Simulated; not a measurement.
**SiNH4 (SMILES N[SiH2]): U-revPBE/STO-3G**

Aim: the electronic atomisation energy of SiNH4 at U-revPBE/STO-3G, from 4 runs. 

The results are computed with an electronic-structure code.

45 further runs of the same task are left out: 45 set aside as unsound or not needed.

## (1) The system as given

The species is SiNH4 (6 atoms), meant as a doublet with charge 0. As SMILES, `N[SiH2]`. The shape is that of a PBE0-D4/def2-TZVP optimisation. This is one conformer, not always the lowest.

Bond lengths: N1–Si2 1.725 Å, N1–H3 1.008 Å, N1–H4 1.008 Å, Si2–H5 1.493 Å, Si2–H6 1.493 Å. Angles: N1–Si2–H5 107.3°, N1–Si2–H6 107.3°, Si2–N1–H3 119.9°, Si2–N1–H4 119.9°, H5–Si2–H6 110.5°, H3–N1–H4 110.9°.

## (2) The energy at U-revPBE/STO-3G

run.yaml

```yaml
crystal:
  periodic: [false, false, false]
  atoms:
    - {symbol: "N", position_ang: [-0.062300, -0.863500, 0.020900]}
    - {symbol: Si, position_ang: [0.307400, 0.815300, 0.161600]}
    - {symbol: H, position_ang: [0.565000, -1.475900, -0.476400]}
    - {symbol: H, position_ang: [-0.503600, -1.346500, 0.787600]}
    - {symbol: H, position_ang: [0.657400, 1.307800, -1.204100]}
    - {symbol: H, position_ang: [-0.921600, 1.498900, 0.664300]}
basis:
  gaussian:
    orbitals: STO-3G
magnetization:
  spin_polarized: true
  initial_magnetization: 1
hamiltonian:
  xc: {name: revPBE}
accuracy: high
```

Run with:

```console
dft run run.yaml --threads 1 --pin off --max-ram 2610MiB --events-out events.jsonl --progress --plain --runs-dir runs
```

Standard output:

```text
Warning: RAYON_NUM_THREADS=1 ignored (pool sized by the plan → 1); use --threads N
Functional definition: revPBE
  name "revPBE"
  parameter kappa = 1.245
  parameter beta = 0.06672455060314922
  exchange = pbe_x(kappa = kappa, mu = beta*pi^2/3)
  correlation = pbe_c(beta = beta)
312 factors; integrals over basis functions are off by at most 1.1e-8 eV
mean field evaluation 1: about -9316.2446 eV, gradient 1.5e1 eV
mean field evaluation 2: about -9311.4115 eV, gradient 3.0e1 eV
mean field evaluation 4: about -9317.6261 eV, gradient 6.0e-1 eV
mean field evaluation 8: about -9317.5825 eV, gradient 2.9e-3 eV
mean field evaluation 16: about -9317.5825 eV, gradient 6.4e-8 eV
mean field -9317.58245159 eV, -342.4148394118 hartree, gradient 6.3e-8 eV, S^2 0.750362; 0 other end points of the search recorded, 0 dependent functions left out
reference -9317.58245406 eV, -342.4148395026 hartree; 13, 12 occupied and 5, 6 virtual orbitals, 312 factors
Total energy: -9317.58245406 eV, -342.4148395026 hartree
```

Run time: 1.5 s. Hardware: 1 thread of Arm Neoverse V2, shared host; peak memory 0.12 GiB.

## (3) The H atom

input.yaml

```yaml
crystal:
  periodic: [false, false, false]
  atoms:
    - {symbol: H, position_ang: [0.000000, 0.000000, 0.000000]}
basis:
  gaussian:
    orbitals: STO-3G
accuracy: high
hamiltonian:
  xc: {name: revPBE}
magnetization:
  spin_polarized: true
  initial_magnetization: 1
```

Run the same way, it converges to -0.47010 Eh (log not shown).

## (4) The N atom

job.yaml

```yaml
crystal:
  periodic: [false, false, false]
  atoms:
    - symbol: "N"
      position_ang: [0.000000, 0.000000, 0.000000]
basis:
  gaussian: {orbitals: STO-3G}
magnetization: {spin_polarized: true, initial_magnetization: 3}
hamiltonian: {xc: {name: revPBE}}
accuracy: high
```

Run the same way, it converges to -53.87487 Eh (log not shown).

## (5) The Si atom, same level

molecule.yaml

```yaml
basis:
  gaussian:
    orbitals: STO-3G
crystal:
  periodic: [false, false, false]
  atoms:
    - {symbol: Si, position_ang: [0.000000, 0.000000, 0.000000]}
magnetization:
  spin_polarized: true
  initial_magnetization: 2
hamiltonian:
  xc: {name: revPBE}
accuracy: high
```

Run the same way, it converges to -285.87250 Eh (log not shown).

## (6) What came out

Level: U-revPBE/STO-3G.

| quantity | value |
| --- | --- |
| molecule: total energy | -342.41484 Eh |
| molecule: ⟨S²⟩ | 0.750 |
| H atom: total energy | -0.47010 Eh |
| H atom: ⟨S²⟩ | 0.750 |
| N atom: total energy | -53.87487 Eh |
| N atom: ⟨S²⟩ | 3.750 |
| Si atom: total energy | -285.87250 Eh |
| Si atom: ⟨S²⟩ | 2.000 |
| electronic atomisation energy | 21.417 eV |

Taking the molecule apart into free atoms costs 21.42 eV (2066 kJ/mol), before zero-point energy and without spin-orbit coupling. In a minimal basis such a difference can be off by several eV, whatever the method.
